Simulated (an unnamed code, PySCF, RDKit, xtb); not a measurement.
# C4H9NSi2: ranking a sample of isomers

Which of a sample of isomers of C4H9NSi2 is the most stable in the gas at 298.15 K, and what are its properties? The sample is small against all isomers, and the most stable one of this formula need not be in it.

Plan: many cheap relaxations first (GFN2-xTB), then density-functional screening, relaxation at PBE0-D3(BJ)/def2-SVP, vibrations (at GFN2-xTB) and a final energy. The numbers are computed, not measured.

## Step 1: Candidates

Isomers were taken from a list of plausible structures; this is a sample, not all of them. That gives 4 candidates.

```csv
label,SMILES,spin
c704,C#C[SiH2]N[SiH2]C=C,singlet
c712,C#C[Si@@H](C=C)N[SiH3],singlet
c945,C#C[SiH2]N([SiH3])C=C,singlet
c990,C#CN([SiH3])[SiH2]C=C,singlet
```

Candidates are built by distance geometry, with a force field where one applies, in up to four conformers (letters a to d).

## Step 2: Cheap relaxation of all starts

All 15 starts are relaxed the same way. One of them, c704a (taken from a list of positional isomers, embedded by distance geometry and MMFF94), in full:

start.xyz

```xyz
16
c704a
C      1.853779    -0.712270     4.346878
C      1.924691     0.151765     3.515774
C      0.485711    -0.274173    -1.413888
C     -0.606594    -1.012494    -1.316536
N      1.091330     1.219564     0.923477
Si     2.162616     1.508636     2.225882
Si     1.774133     0.042253    -0.129518
H      1.718532    -1.467351     5.051288
H      1.727670     2.772759     2.818979
H      3.546705     1.642247     1.747664
H      0.217416     0.835373     1.300612
H      2.993431     0.575473    -0.720200
H      2.017899    -1.215119     0.649133
H      0.687760     0.177425    -2.373732
H     -1.311928    -1.184740    -2.125838
H     -0.890368    -1.519510    -0.332015
```

Command:

```
$ xtb start.xyz --gfn 2 --opt
```

The program printed, shortened:

```text
* xtb version 6.7.1
[...]
          :  # basis functions                  49          :
[...]
          :  # electrons                        38          :
[...]
          :  Hamiltonian                  GFN2-xTB          :
[...]
          :  net charge                          0          :
          :  unpaired electrons                  0          :
[...]
   *** convergence criteria satisfied after 15 iterations ***
[...]
   *** GEOMETRY OPTIMIZATION CONVERGED AFTER 63 ITERATIONS ***
[...]
   *** convergence criteria satisfied after 3 iterations ***
[...]
         ::                     SUMMARY                     ::
         :::::::::::::::::::::::::::::::::::::::::::::::::::::
         :: total energy             -19.454449828037 Eh    ::
         :: gradient norm              0.000973864493 Eh/a0 ::
         :: HOMO-LUMO gap              4.071411707742 eV    ::
         ::.................................................::
         :: SCC energy               -19.806102737815 Eh    ::
         :: -> isotropic ES            0.040002115314 Eh    ::
         :: -> anisotropic ES          0.005216116265 Eh    ::
         :: -> anisotropic XC          0.016447572143 Eh    ::
         :: -> dispersion             -0.011888293941 Eh    ::
         :: repulsion energy           0.351652909778 Eh    ::
         :: add. restraining           0.000000000000 Eh    ::
         :: total charge              -0.000000000000 e     ::
         :::::::::::::::::::::::::::::::::::::::::::::::::::::
[...]
        19        2.0000           -0.3756704             -10.2225 (HOMO)
        20                         -0.2260488              -6.1511 (LUMO)
[...]
          | TOTAL ENERGY              -19.454449828037 Eh   |
          | GRADIENT NORM               0.000973864493 Eh/α |
          | HOMO-LUMO GAP               4.071411707742 eV   |
           -------------------------------------------------
[...]
```

## Step 3: The minima found

15 of the 15 relaxations converged. 15 distinct structures remain:

```csv
label,start,SMILES after,spin,energy (kcal/mol)
c945c,drawn,C#C[SiH2]N([SiH3])C=C,singlet,0.0
c945b,drawn,C#C[SiH2]N([SiH3])C=C,singlet,0.0
c945a,drawn,C#C[SiH2]N([SiH3])C=C,singlet,0.0
c990d,drawn,C#CN([SiH3])[SiH2]C=C,singlet,5.0
c990a,drawn,C#CN([SiH3])[SiH2]C=C,singlet,5.2
c990b,drawn,C#CN([SiH3])[SiH2]C=C,singlet,5.3
c990c,drawn,C#CN([SiH3])[SiH2]C=C,singlet,5.6
c712a,drawn,C#C[Si@@H](C=C)N[SiH3],singlet,14.4
c704a,drawn,C#C[SiH2]N[SiH2]C=C,singlet,14.5
c704c,drawn,C#C[SiH2]N[SiH2]C=C,singlet,14.6
c712c,drawn,C#C[Si@@H](C=C)N[SiH3],singlet,14.6
c712d,drawn,C#C[Si@@H](C=C)N[SiH3],singlet,14.6
c704d,drawn,C#C[SiH2]N[SiH2]C=C,singlet,14.7
c704b,drawn,C#C[SiH2]N[SiH2]C=C,singlet,14.8
c712b,drawn,C#C[Si@@H](C=C)N[SiH3],singlet,15.2
```

## Step 4: Screening with a density functional

A choice of the minima (the low ones first, few conformers of a pattern, up to a cap) and the lowest that fell apart get a single point at r2SCAN-D4/def2-SVP on the tight-binding geometry, and one at HF/STO-3G for comparison. Some singlets are also tried as triplets at the same geometry (label ending in t). Within 40 kcal/mol but not screened, among others: c945a, c990b, c990c, c712d, c704d, c704b, c712b. The first, c945c:

input.yaml

```yaml
crystal:
  periodic: [false, false, false]
  atoms:
    - {symbol: C, position_ang: [0.636909, 0.396950, -3.727497]}
    - {symbol: C, position_ang: [0.616734, -0.144983, -2.654703]}
    - {symbol: C, position_ang: [-1.767164, 0.279975, -0.665420]}
    - {symbol: C, position_ang: [-2.883946, 0.705663, -0.091742]}
    - {symbol: N, position_ang: [-0.642057, -0.217963, -0.025859]}
    - {symbol: Si, position_ang: [0.586704, -0.989631, -1.007887]}
    - {symbol: Si, position_ang: [-0.578013, -0.204185, 1.721248]}
    - {symbol: H, position_ang: [0.655182, 0.875092, -4.664948]}
    - {symbol: H, position_ang: [1.872493, -0.790678, -0.341190]}
    - {symbol: H, position_ang: [0.254427, -2.406958, -1.214114]}
    - {symbol: H, position_ang: [-0.764800, 1.172659, 2.179625]}
    - {symbol: H, position_ang: [0.751490, -0.697382, 2.071914]}
    - {symbol: H, position_ang: [-1.600532, -1.099488, 2.271432]}
    - {symbol: H, position_ang: [-1.680055, 0.312753, -1.744271]}
    - {symbol: H, position_ang: [-3.689959, 1.088983, -0.690605]}
    - {symbol: H, position_ang: [-3.037358, 0.686716, 0.971890]}
basis:
  gaussian:
    orbitals: def2-SVP
hamiltonian:
  xc: {name: r2SCAN}
  dispersion: d4
scf:
  lower_state_search: off
output: {orbitals: {seedname: orbitals}}
```

Command:

```
$ dft run input.yaml --threads 2 --pin off --max-ram 5220MiB --events-out events.jsonl --progress --plain --runs-dir runs
```

The program printed, shortened:

```text
Warning: RAYON_NUM_THREADS=2 ignored (pool sized by the plan → 2); use --threads N
Functional definition: r2SCAN
  name "r2SCAN"
[...]
1718 factors; their error is unknown
[...]
mean field -21524.04338537 eV, -790.9940048918 hartree, gradient 5.2e-6 eV, S^2 0.000000; 0 other end points of the search recorded, 0 dependent functions left out
reference -21524.04339824 eV, -790.9940053648 hartree; 34, 34 occupied and 117, 117 virtual orbitals, 1718 factors
Total energy: -21524.16328819 eV, -790.9984112392 hartree
Checks for a lower state left out: stability, starts, cluster_reference, orbital_swaps, neighbouring_geometries, increment
```

It took 1.9 s on 2 threads of Intel Xeon 6975P-C (Granite Rapids), shared host; peak memory 0.21 GiB.

Relative energies in kcal/mol, each column from its lowest structure that stays in one piece:

```csv
label,SMILES,spin,GFN2-xTB,HF/STO-3G,r2SCAN-D4/def2-SVP
c712a,C#C[Si@@H](C=C)N[SiH3],singlet,14.4,0.0,0.0
c712c,C#C[Si@@H](C=C)N[SiH3],singlet,14.6,1.0,0.0
c704c,C#C[SiH2]N[SiH2]C=C,singlet,14.6,0.3,0.9
c704a,C#C[SiH2]N[SiH2]C=C,singlet,14.5,0.4,1.0
c945b,C#C[SiH2]N([SiH3])C=C,singlet,0.0,4.2,7.8
c945c,C#C[SiH2]N([SiH3])C=C,singlet,0.0,5.6,8.7
c990a,C#CN([SiH3])[SiH2]C=C,singlet,5.2,11.6,16.9
c990d,C#CN([SiH3])[SiH2]C=C,singlet,5.0,11.8,17.6
c712at,C#C[Si@@H](C=C)N[SiH3],triplet,–,–,95.0
c704ct,C#C[SiH2]N[SiH2]C=C,triplet,–,–,95.5
```

Measured from c712a, GFN2-xTB misplaces c990d by 27 kcal/mol against r2SCAN-D4/def2-SVP, so minima dropped on its energies alone could hide the lowest isomer.

## Step 5: Relaxing the best candidates

4 candidates are relaxed at PBE0-D3(BJ)/def2-SVP (chosen among the lowest in one piece, one conformer a pattern). The first, c712a:

input.yaml

```yaml
crystal:
  periodic: [false, false, false]
  atoms:
    - {symbol: C, position_ang: [-1.110668, -2.467036, -1.086719]}
    - {symbol: C, position_ang: [-0.819357, -1.301828, -1.032667]}
    - {symbol: C, position_ang: [-1.820227, 1.442255, -0.188318]}
    - {symbol: C, position_ang: [-3.057201, 0.977258, -0.125371]}
    - {symbol: "N", position_ang: [0.983442, 0.751897, 0.145220]}
    - {symbol: Si, position_ang: [-0.364555, 0.495312, -0.918309]}
    - {symbol: Si, position_ang: [2.625693, 0.251081, -0.075112]}
    - {symbol: H, position_ang: [-1.364930, -3.487287, -1.141391]}
    - {symbol: H, position_ang: [0.021776, 0.968682, -2.252462]}
    - {symbol: H, position_ang: [-1.624684, 2.438106, 0.192521]}
    - {symbol: H, position_ang: [-3.875740, 1.546129, 0.291126]}
    - {symbol: H, position_ang: [-3.306346, -0.006126, -0.492250]}
    - {symbol: H, position_ang: [0.735845, 0.977541, 1.095146]}
    - {symbol: H, position_ang: [3.024515, 0.687440, -1.411402]}
    - {symbol: H, position_ang: [2.775207, -1.204191, 0.037942]}
    - {symbol: H, position_ang: [3.384525, 0.927763, 0.978256]}
basis:
  gaussian: {orbitals: def2-SVP}
hamiltonian: {xc: {name: PBE0}, dispersion: d3bj}
scf: {lower_state_search: "off"}
relax: {f_tol: 0.006}
```

Command:

```
$ dft run input.yaml --threads 2 --pin off --max-ram 5220MiB --events-out events.jsonl --progress --plain --runs-dir runs
```

The program printed:

```text
Warning: RAYON_NUM_THREADS=2 ignored (pool sized by the plan → 2); use --threads N
The last accepted step is kept in runs//last_step.txt (removed where the run ends without a failure and the disk answers)
Functional definition: PBE0
  name "PBE0"
  parameter a = 0.25
  parameter kappa = 0.804
  parameter beta = 0.06672455060314922
  exchange = (1 - a)*pbe_x(kappa = kappa, mu = beta*pi^2/3) + a*exact_x
  correlation = pbe_c(beta = beta)
these checks for a lower state are left out or cut short: stability, starts, cluster_reference, orbital_swaps, neighbouring_geometries, increment
1657 factors; integrals over basis functions are off by at most 6.4e-4 eV
mean field evaluation 1: about -21505.3291 eV, gradient 6.6e1 eV
mean field evaluation 2: about -21500.7263 eV, gradient 7.9e1 eV
mean field evaluation 4: about -21515.6437 eV, gradient 3.4e0 eV
mean field evaluation 8: about -21515.7009 eV, gradient 5.3e-1 eV
mean field evaluation 16: about -21515.7016 eV, gradient 2.4e-5 eV
mean field -21515.70164408 eV, -790.6874515536 hartree, gradient 6.9e-6 eV, S^2 0.000000; 0 other end points of the search recorded, 0 dependent functions left out
the calculation of the forces begins
reference -21515.70168014 eV, -790.6874528788 hartree; 34, 34 occupied and 117, 117 virtual orbitals, 1657 factors
relax step   1: F+E_penalty+E_count = -21516.08855037 eV  Δ(F+E_penalty+E_count) = +0.000e0 eV  max|allowed force component| = 1.896e0 eV/Å  Δτ_max = 0.0000 Å  (16 SCF iters, accepted)
these checks for a lower state are left out or cut short: stability, starts, cluster_reference, orbital_swaps, neighbouring_geometries, increment
1657 factors; integrals over basis functions are off by at most 7.0e-4 eV
mean field -21515.82142289 eV, -790.6918533436 hartree, gradient 1.6e-6 eV, S^2 0.000000; 0 other end points of the search recorded, 0 dependent functions left out
the calculation of the forces begins
reference -21515.82145924 eV, -790.6918546795 hartree; 34, 34 occupied and 117, 117 virtual orbitals, 1657 factors
relax step   2: F+E_penalty+E_count = -21516.20577089 eV  Δ(F+E_penalty+E_count) = -1.172e-1 eV  max|allowed force component| = 2.551e-1 eV/Å  Δτ_max = 0.0945 Å  (21 SCF iters, accepted)
these checks for a lower state are left out or cut short: stability, starts, cluster_reference, orbital_swaps, neighbouring_geometries, increment
1657 factors; integrals over basis functions are off by at most 7.3e-4 eV
mean field evaluation 32: about -21515.8301 eV, gradient 1.7e-6 eV
mean field -21515.83013064 eV, -790.6921733475 hartree, gradient 1.9e-6 eV, S^2 0.000000; 0 other end points of the search recorded, 0 dependent functions left out
the calculation of the forces begins
reference -21515.83016708 eV, -790.6921746869 hartree; 34, 34 occupied and 117, 117 virtual orbitals, 1657 factors
relax step   3: F+E_penalty+E_count = -21516.21451902 eV  Δ(F+E_penalty+E_count) = -8.748e-3 eV  max|allowed force component| = 2.148e-1 eV/Å  Δτ_max = 0.0943 Å  (20 SCF iters, accepted)
[... from here on, the SCF cycles and remarks between the steps are left out ...]
relax step   4: F+E_penalty+E_count = -21516.20974206 eV  Δ(F+E_penalty+E_count) = +4.777e-3 eV  max|allowed force component| = 2.686e-1 eV/Å  Δτ_max = 0.2000 Å  (20 SCF iters, rejected (line search))
relax step   5: F+E_penalty+E_count = -21516.22615689 eV  Δ(F+E_penalty+E_count) = -1.164e-2 eV  max|allowed force component| = 2.066e-1 eV/Å  Δτ_max = 0.0978 Å  (20 SCF iters, accepted)
relax step   6: F+E_penalty+E_count = -21516.23486078 eV  Δ(F+E_penalty+E_count) = -8.704e-3 eV  max|allowed force component| = 6.867e-2 eV/Å  Δτ_max = 0.1000 Å  (20 SCF iters, accepted)
relax step   7: F+E_penalty+E_count = -21516.23887249 eV  Δ(F+E_penalty+E_count) = -4.012e-3 eV  max|allowed force component| = 1.997e-1 eV/Å  Δτ_max = 0.1463 Å  (21 SCF iters, accepted)
relax step   8: F+E_penalty+E_count = -21516.24052521 eV  Δ(F+E_penalty+E_count) = -1.653e-3 eV  max|allowed force component| = 8.039e-2 eV/Å  Δτ_max = 0.0154 Å  (15 SCF iters, accepted)
relax step   9: F+E_penalty+E_count = -21516.23743718 eV  Δ(F+E_penalty+E_count) = +3.088e-3 eV  max|allowed force component| = 5.269e-1 eV/Å  Δτ_max = 0.0707 Å  (22 SCF iters, rejected (line search))
relax step  10: F+E_penalty+E_count = -21516.24227677 eV  Δ(F+E_penalty+E_count) = -1.752e-3 eV  max|allowed force component| = 3.893e-2 eV/Å  Δτ_max = 0.0351 Å  (22 SCF iters, accepted)
relax step  11: F+E_penalty+E_count = -21516.24382887 eV  Δ(F+E_penalty+E_count) = -1.552e-3 eV  max|allowed force component| = 8.963e-2 eV/Å  Δτ_max = 0.0970 Å  (21 SCF iters, accepted)
relax step  12: F+E_penalty+E_count = -21516.24167191 eV  Δ(F+E_penalty+E_count) = +2.157e-3 eV  max|allowed force component| = 2.130e-1 eV/Å  Δτ_max = 0.1462 Å  (20 SCF iters, rejected (line search))
relax step  13: F+E_penalty+E_count = -21516.24505818 eV  Δ(F+E_penalty+E_count) = -1.229e-3 eV  max|allowed force component| = 4.422e-2 eV/Å  Δτ_max = 0.0715 Å  (21 SCF iters, accepted)
relax step  14: F+E_penalty+E_count = -21516.24536932 eV  Δ(F+E_penalty+E_count) = -3.111e-4 eV  max|allowed force component| = 3.822e-2 eV/Å  Δτ_max = 0.0431 Å  (22 SCF iters, accepted)
relax step  15: F+E_penalty+E_count = -21516.24556293 eV  Δ(F+E_penalty+E_count) = -1.936e-4 eV  max|allowed force component| = 3.288e-2 eV/Å  Δτ_max = 0.0189 Å  (15 SCF iters, accepted)
relax step  16: F+E_penalty+E_count = -21516.24572441 eV  Δ(F+E_penalty+E_count) = -1.615e-4 eV  max|allowed force component| = 2.131e-2 eV/Å  Δτ_max = 0.0173 Å  (15 SCF iters, accepted)
relax step  17: F+E_penalty+E_count = -21516.24577287 eV  Δ(F+E_penalty+E_count) = -4.846e-5 eV  max|allowed force component| = 2.118e-2 eV/Å  Δτ_max = 0.0106 Å  (14 SCF iters, accepted)
relax step  18: F+E_penalty+E_count = -21516.24579376 eV  Δ(F+E_penalty+E_count) = -2.089e-5 eV  max|allowed force component| = 1.277e-2 eV/Å  Δτ_max = 0.0057 Å  (14 SCF iters, accepted)
relax step  19: F+E_penalty+E_count = -21516.24580880 eV  Δ(F+E_penalty+E_count) = -1.504e-5 eV  max|allowed force component| = 6.401e-3 eV/Å  Δτ_max = 0.0059 Å  (14 SCF iters, accepted)
relax step  20: F+E_penalty+E_count = -21516.24580882 eV  Δ(F+E_penalty+E_count) = -2.640e-8 eV  max|allowed force component| = 9.862e-3 eV/Å  Δτ_max = 0.0044 Å  (14 SCF iters, accepted)
these checks for a lower state are left out or cut short: stability, starts, cluster_reference, orbital_swaps, neighbouring_geometries, increment
1657 factors; integrals over basis functions are off by at most 6.2e-4 eV
mean field -21515.86386968 eV, -790.6934132343 hartree, gradient 9.8e-7 eV, S^2 0.000000; 0 other end points of the search recorded, 0 dependent functions left out
the calculation of the forces begins
reference -21515.86390615 eV, -790.6934145748 hartree; 34, 34 occupied and 117, 117 virtual orbitals, 1657 factors
relax step  21: F+E_penalty+E_count = -21516.24581653 eV  Δ(F+E_penalty+E_count) = -7.704e-6 eV  max|allowed force component| = 5.724e-3 eV/Å  Δτ_max = 0.0013 Å  (13 SCF iters, accepted)
Total energy: -21516.24585300 eV, -790.7074508625 hartree
Atom 0 at    -1.410038    -2.466719    -1.214265 Å, force     0.000018     0.000727    -0.001909 eV/Å
Atom 1 at    -0.990758    -1.330545    -1.086334 Å, force    -0.001141    -0.000895     0.000692 eV/Å
Atom 2 at    -1.761284     1.449516    -0.298007 Å, force     0.001288     0.000713     0.000091 eV/Å
Atom 3 at    -2.997121     0.991169    -0.068580 Å, force    -0.001996     0.001802    -0.000026 eV/Å
Atom 4 at     0.961535     0.461560     0.270886 Å, force    -0.000527     0.000694    -0.002940 eV/Å
Atom 5 at    -0.343271     0.385100    -0.873493 Å, force    -0.000534    -0.000127    -0.002482 eV/Å
Atom 6 at     2.678353     0.421815    -0.019605 Å, force     0.002553     0.000121     0.000757 eV/Å
Atom 7 at    -1.774897    -3.471859    -1.331743 Å, force     0.000459    -0.000053     0.000932 eV/Å
Atom 8 at     0.214179     0.836684    -2.180051 Å, force     0.000044    -0.000175     0.000254 eV/Å
Atom 9 at    -1.558575     2.516179    -0.130420 Å, force    -0.000472    -0.000204     0.000334 eV/Å
Atom 10 at    -3.806232     1.645149     0.275956 Å, force     0.001398    -0.000896    -0.000344 eV/Å
Atom 11 at    -3.251508    -0.064231    -0.219813 Å, force    -0.000075    -0.001206     0.000234 eV/Å
Atom 12 at     0.676307     0.353244     1.241821 Å, force    -0.000570    -0.000273     0.005724 eV/Å
Atom 13 at     2.896730     0.776772    -1.451958 Å, force    -0.000049    -0.000301    -0.000547 eV/Å
Atom 14 at     3.296373    -0.917142     0.242575 Å, force    -0.000164     0.000069    -0.000437 eV/Å
Atom 15 at     3.377501     1.410303     0.859244 Å, force    -0.000231     0.000004    -0.000333 eV/Å
Dipole moment:    -0.216736    -0.043787     0.216062 e Å
Checks for a lower state left out: stability, starts, cluster_reference, orbital_swaps, neighbouring_geometries, increment
```

Wall time 57 s (2 threads of Intel Xeon 6975P-C (Granite Rapids), shared host); peak memory 0.43 GiB.

Energy change by step (eV): 0.0000, -0.1172, -0.1260, -0.1212, -0.1376, -0.1463, -0.1503, -0.1520, -0.1489, -0.1537, -0.1553, -0.1531, -0.1565, -0.1568, -0.1570, -0.1572, -0.1572, -0.1572, -0.1573, -0.1573, -0.1573.

After the run. Bond lengths: C1–C2 1.218 Å, C3–C4 1.338 Å, C2–Si6 1.846 Å, C3–Si6 1.864 Å, N5–Si6 1.737 Å, N5–Si7 1.742 Å, C1–H8 1.076 Å, Si6–H9 1.491 Å, C3–H10 1.099 Å, C4–H11 1.096 Å, C4–H12 1.096 Å, N5–H13 1.018 Å, Si7–H14 1.492 Å, Si7–H15 1.498 Å, Si7–H16 1.496 Å. Some angles: C1–C2–Si6 179.3°, C4–C3–Si6 124.1°, C2–Si6–C3 107.4°, C2–Si6–N5 112.4°, C3–Si6–N5 110.1°, Si6–N5–Si7 129.0°, C2–C1–H8 179.6°, C3–C4–H11 122.1°, C3–C4–H12 121.4°, C4–C3–H10 118.5°.

## Step 6: After refinement

```csv
label,spin,r2SCAN-D4/def2-SVP (kcal/mol),"PBE0-D3(BJ)/def2-SVP, relaxed (kcal/mol)",time
c712a,singlet,0.0,0.0,57 s
c704c,singlet,0.9,0.8,55 s
c945b,singlet,7.8,8.7,23 s
c990a,singlet,16.9,16.2,48 s
```

c712a: Bond lengths: C1–C2 1.218 Å, C3–C4 1.338 Å, C2–Si6 1.846 Å, C3–Si6 1.864 Å, N5–Si6 1.737 Å, N5–Si7 1.742 Å, C1–H8 1.076 Å, Si6–H9 1.491 Å, C3–H10 1.099 Å, C4–H11 1.096 Å, C4–H12 1.096 Å, N5–H13 1.018 Å, Si7–H14 1.492 Å, Si7–H15 1.498 Å, Si7–H16 1.496 Å. Some angles: C1–C2–Si6 179.3°, C4–C3–Si6 124.1°, C2–Si6–C3 107.4°, C2–Si6–N5 112.4°, C3–Si6–N5 110.1°, Si6–N5–Si7 129.0°, C2–C1–H8 179.6°, C3–C4–H11 122.1°, C3–C4–H12 121.4°, C4–C3–H10 118.5°.

c704c: Bond lengths: C1–C2 1.218 Å, C3–C4 1.338 Å, C2–Si6 1.845 Å, N5–Si6 1.734 Å, C3–Si7 1.868 Å, N5–Si7 1.747 Å, C1–H8 1.076 Å, Si6–H9 1.491 Å, Si6–H10 1.489 Å, N5–H11 1.018 Å, Si7–H12 1.494 Å, Si7–H13 1.497 Å, C3–H14 1.099 Å, C4–H15 1.096 Å, C4–H16 1.097 Å. Some angles: C1–C2–Si6 178.8°, C4–C3–Si7 123.0°, C2–Si6–N5 112.7°, Si6–N5–Si7 127.5°, C3–Si7–N5 112.8°, C2–C1–H8 179.8°, C3–C4–H15 122.4°, C3–C4–H16 121.6°, C4–C3–H14 118.4°, Si7–C3–H14 118.5°.

c945b: Bond lengths: C1–C2 1.217 Å, C3–C4 1.340 Å, C3–N5 1.399 Å, C2–Si6 1.837 Å, N5–Si6 1.755 Å, N5–Si7 1.766 Å, C1–H8 1.076 Å, Si6–H9 1.489 Å, Si6–H10 1.488 Å, Si7–H11 1.493 Å, Si7–H12 1.491 Å, Si7–H13 1.493 Å, C3–H14 1.097 Å, C4–H15 1.094 Å, C4–H16 1.090 Å. Some angles: C1–C2–Si6 178.6°, C4–C3–N5 126.8°, C3–N5–Si6 119.7°, C3–N5–Si7 119.5°, Si6–N5–Si7 120.3°, C2–Si6–N5 111.5°, C2–C1–H8 179.9°, C3–C4–H15 123.1°, C3–C4–H16 119.7°, C4–C3–H14 118.8°.

c990a: Bond lengths: C1–C2 1.214 Å, C3–C4 1.338 Å, C2–N5 1.348 Å, N5–Si6 1.771 Å, C3–Si7 1.863 Å, N5–Si7 1.775 Å, C1–H8 1.072 Å, Si6–H9 1.492 Å, Si6–H10 1.491 Å, Si6–H11 1.490 Å, Si7–H12 1.492 Å, Si7–H13 1.493 Å, C3–H14 1.099 Å, C4–H15 1.096 Å, C4–H16 1.096 Å. Some angles: C1–C2–N5 179.5°, C4–C3–Si7 122.8°, C2–N5–Si6 116.2°, C2–N5–Si7 117.5°, Si6–N5–Si7 126.2°, C3–Si7–N5 110.0°, C2–C1–H8 179.5°, C3–C4–H15 122.0°, C3–C4–H16 121.6°, C4–C3–H14 118.5°.

[end of part 1 of 3]
